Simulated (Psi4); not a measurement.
# AlCl3 (aluminium trichloride (monomer)) at 3 levels

Aim: a comparison of 3 runs (B3LYP/6-311+G**, M06-2X/6-311+G**, TPSS/6-311+G**) of AlCl3 (aluminium trichloride (monomer)). 

The results are computed with Psi4 1.11.

**1. The system as given**

AlCl3 has 4 atoms, charge 0, and is taken as a singlet. As SMILES, `Cl[Al](Cl)Cl`. One bond was lengthened or shortened from a relaxed shape.

Bond lengths: Cl1–Al2 2.379 Å, Al2–Cl3 2.069 Å, Al2–Cl4 2.069 Å. Angles: Cl1–Al2–Cl3 120.0°, Cl1–Al2–Cl4 120.0°, Cl3–Al2–Cl4 120.0°.

**2. Energy and gradient at B3LYP/6-311+G(d,p) (run 1)**

input.dat

```
memory 2.2 GB

molecule {
  0 1
  Cl    -1.305289    -0.124704     1.985115
  Al     0.000010     0.000000    -0.000020
  Cl     1.741960    -1.104030    -0.163630
  Cl    -0.606920     1.212480    -1.562570
  units angstrom
  symmetry c1
}

set puream true
set e_convergence 1e-09
set d_convergence 1e-08
set scf_type pk
set dft_radial_points 99
set dft_spherical_points 590

e_tot, wfn = gradient('b3lyp/6-311+G**', return_wfn=True)
oeprop(wfn, 'QUADRUPOLE', 'MAYER_INDICES', 'DIPOLE', title='B3LYP')
print_variables()
```

Launch:

```sh
psi4 -i input.dat -o output.dat -n 1
```

output.dat:

```text
[...]
  Running in c1 symmetry.
[...]
  Nuclear repulsion =  284.232421928588565
[...]
  Multiplicity = 1
[...]
  Nalpha       = 32
  Nbeta        = 32
[...]
    Number of basis functions: 120
[...]
   @RKS iter   1: -1623.22293227747991   -2.74316e-01   4.24285e-03 ADIIS/DIIS
[...]
   @RKS iter  10: -1623.32413109767413   -4.77485e-12   5.93930e-09 DIIS
[...]
  @RKS Final Energy: -1623.32413109767413
   => Energetics <=
    Nuclear Repulsion Energy =            284.2324219285885647
    One-Electron Energy =               -2809.7578737148014625
    Two-Electron Energy =                 985.5415389458119080
    DFT Exchange-Correlation Energy =     -83.3402182572729231
    Empirical Dispersion Energy =           0.0000000000000000
    VV10 Nonlocal Energy =                  0.0000000000000000
    Total Energy =                      -1623.3241310976741261
[...]
  -Total Gradient:
     Atom            X                  Y                   Z
    ------   -----------------  -----------------  -----------------
       1       -0.028850457015    -0.002756156528     0.043876524847
       2        0.028285318781     0.002702335721    -0.043017826531
       3       -0.001661009864     0.001944794447    -0.001589031855
       4        0.002227959594    -0.001890801635     0.000727582368
[...]
 Multipole Moments:
 ------------------------------------------------------------------------------------
     Multipole            Electronic (a.u.)      Nuclear  (a.u.)        Total (a.u.)
 ------------------------------------------------------------------------------------
 L = 1.  Multiply by 2.5417464519 to convert [e a0] to [Debye]
 Dipole X            :          0.3262446           -0.0099814            0.3162632
 Dipole Y            :          0.0311606           -0.0009528            0.0302079
 Dipole Z            :         -0.4961692            0.0151806           -0.4809886
 Magnitude           :                                                    0.5764417
 L = 2.  Multiply by 1.3450342976 to convert [e a0^2] to [Debye ang]
 Quadrupole XX       :       -349.2721608          309.5419648          -39.7301960
 Quadrupole XY       :        153.4068504         -151.5890240            1.8178264
[...]
```

It took 28 s on 1 thread of AMD EPYC 7R43 (Zen 3), shared host; peak memory 0.72 GiB.

**3. The energy at M06-2X/6-311+G(d,p) (run 2)**

calc.py

```python
import psi4

psi4.set_memory('2200 MB')
psi4.set_num_threads(1)
psi4.set_output_file('alcl3.out', False)

geom = psi4.geometry("""
0 1
Cl
Al 1 2.3791
Cl 2 2.068826 1 119.99872
Cl 2 2.068824 3 120.00291 1 179.99954
symmetry c1
""")

psi4.set_options({
    'basis': '6-311+G**',
    'reference': 'rks',
    'puream': True,
    'e_convergence': 1e-09,
    'd_convergence': 1e-08,
    'scf_type': 'pk',
    'dft_radial_points': 99,
    'dft_spherical_points': 590,
})

result, w = psi4.energy("m06-2x", molecule=geom, return_wfn=True)
psi4.oeprop(w, "DIPOLE", "LOWDIN_CHARGES", "MAYER_INDICES", title="M06-2X")
print(f'total energy {result:.8f} hartree = {result * 27.211386:.5f} eV')
```

Launch:

```sh
python calc.py
```

alcl3.out:

```text
[...]
  Running in c1 symmetry.
[...]
  Nuclear repulsion =  284.232436804216775
[...]
  Multiplicity = 1
[...]
  Nalpha       = 32
  Nbeta        = 32
[...]
    Number of basis functions: 120
[...]
   @RKS iter   1: -1623.13255642903323   -4.18438e-01   3.45601e-03 DIIS/ADIIS
[...]
   @RKS iter  10: -1623.19899309861239   -2.66027e-11   6.00072e-09 DIIS
[...]
    Orbital Energies [Eh]
    ---------------------
    Doubly Occupied:
       1A   -102.698201     2A   -102.698201     3A   -102.670450
       4A    -56.974305     5A     -9.841562     6A     -9.841555
       7A     -9.810364     8A     -7.564482     9A     -7.564482
      10A     -7.561313    11A     -7.561313    12A     -7.560747
      13A     -7.560746    14A     -7.533799    15A     -7.529917
      16A     -7.529537    17A     -4.498826    18A     -3.005367
      19A     -3.002333    20A     -3.001644    21A     -0.954824
      22A     -0.942090    23A     -0.896439    24A     -0.542251
      25A     -0.480179    26A     -0.457717    27A     -0.444702
      28A     -0.425793    29A     -0.420655    30A     -0.419713
      31A     -0.390317    32A     -0.385561
[...]
  @RKS Final Energy: -1623.19899309861239
   => Energetics <=
    Nuclear Repulsion Energy =            284.2324368042167748
    One-Electron Energy =               -2809.7394807134387520
    Two-Electron Energy =                 951.2656312410538249
    DFT Exchange-Correlation Energy =     -48.9575804304443096
    Empirical Dispersion Energy =           0.0000000000000000
    VV10 Nonlocal Energy =                  0.0000000000000000
    Total Energy =                      -1623.1989930986123909
[...]
 Multipole Moments:
 ------------------------------------------------------------------------------------
     Multipole            Electronic (a.u.)      Nuclear  (a.u.)        Total (a.u.)
 ------------------------------------------------------------------------------------
 L = 1.  Multiply by 2.5417464519 to convert [e a0] to [Debye]
 Dipole X            :          0.0000091           -0.0000008            0.0000083
 Dipole Y            :         -0.0000013            0.0000003           -0.0000010
 Dipole Z            :          0.6111426           -0.0181930            0.5929496
 Magnitude           :                                                    0.5929496
[...]
```

Standard output:

```text
total energy -1623.19899310 hartree = -44169.49436 eV
```

It took 39 s on 1 thread of AMD EPYC 7R43 (Zen 3), shared host; peak memory 0.75 GiB.

**4. Energy and gradient at TPSS/6-311+G(d,p) (run 3)**

alcl3.in

```
memory 2.2 GB

molecule geom {
  0 1
  Cl    -1.305289    -0.124704     1.985115
  Al     0.000010     0.000000    -0.000020
  Cl     1.741960    -1.104030    -0.163630
  Cl    -0.606920     1.212480    -1.562570
  symmetry c1
}

set {
  puream               true
  e_convergence        1e-09
  d_convergence        1e-08
  scf_type             pk
  dft_radial_points    99
  dft_spherical_points 590
}

gradient('tpss/6-311+G**')
```

Launch:

```sh
psi4 alcl3.in alcl3.out -n 1
```

alcl3.out:

```text
[...]
  Running in c1 symmetry.
[...]
  Nuclear repulsion =  284.232421928588565
[...]
  Multiplicity = 1
[...]
  Nalpha       = 32
  Nbeta        = 32
[...]
    Number of basis functions: 120
[...]
   @RKS iter   1: -1623.22474475681020   -1.99769e-01   4.46710e-03 ADIIS/DIIS
[...]
   @RKS iter  11: -1623.33685793644781    0.00000e+00   1.73604e-09 DIIS
[...]
  @RKS Final Energy: -1623.33685793644781
   => Energetics <=
    Nuclear Repulsion Energy =            284.2324219285885647
    One-Electron Energy =               -2809.7234108236639258
    Two-Electron Energy =                1005.6707171093240731
    DFT Exchange-Correlation Energy =    -103.5165861506965399
    Empirical Dispersion Energy =           0.0000000000000000
    VV10 Nonlocal Energy =                  0.0000000000000000
    Total Energy =                      -1623.3368579364478137
[...]
 Multipole Moments:
 ------------------------------------------------------------------------------------
     Multipole            Electronic (a.u.)      Nuclear  (a.u.)        Total (a.u.)
 ------------------------------------------------------------------------------------
 L = 1.  Multiply by 2.5417464519 to convert [e a0] to [Debye]
 Dipole X            :          0.3222349           -0.0099814            0.3122535
 Dipole Y            :          0.0307779           -0.0009528            0.0298252
 Dipole Z            :         -0.4900711            0.0151806           -0.4748906
 Magnitude           :                                                    0.5691334
[...]
  -Total Gradient:
     Atom            X                  Y                   Z
    ------   -----------------  -----------------  -----------------
       1       -0.028415636485    -0.002714622058     0.043215242991
       2        0.028499096089     0.002722778116    -0.043342930030
       3       -0.002442249198     0.002368264510    -0.001375439026
       4        0.002367646583    -0.002375569049     0.001489662996
[...]
```

Run time: 66 s. Hardware: 1 thread of AMD EPYC 7R43 (Zen 3), shared host; peak memory 0.75 GiB.

**5. The series**

```tsv
run	level	task	energy (Eh)	dipole moment (D)	HOMO energy (eV)	LUMO energy (eV)	wall time
1	B3LYP/6-311+G**	gradient	-1623.324131	1.47	-8.85	-2.74	28 s
2	M06-2X/6-311+G**	energy	-1623.198993	1.51	-10.49	-1.88	39 s
3	TPSS/6-311+G**	gradient	-1623.336858	1.45	-7.83	-3.11	66 s
```

**6. Outcome**

| quantity | value |
| --- | --- |
| run 3: total energy | -1623.33686 Eh |
| run 3: dipole moment | 1.45 D |
| run 3: HOMO energy | -7.83 eV |
| run 3: LUMO energy | -3.11 eV |
| run 3: HOMO–LUMO gap | 4.72 eV |
| run 3: largest force on an atom | 2.671 eV/Å |

What this shows: The dipole moment (its size) runs from 1.45 D (TPSS/6-311+G**) to 1.51 D (M06-2X/6-311+G**). The HOMO–LUMO gap runs from 4.72 eV (TPSS/6-311+G**) to 8.61 eV (M06-2X/6-311+G**). Totals of different functionals can't be ranked against each other. All runs together took 2.2 min, the longest 66 s.
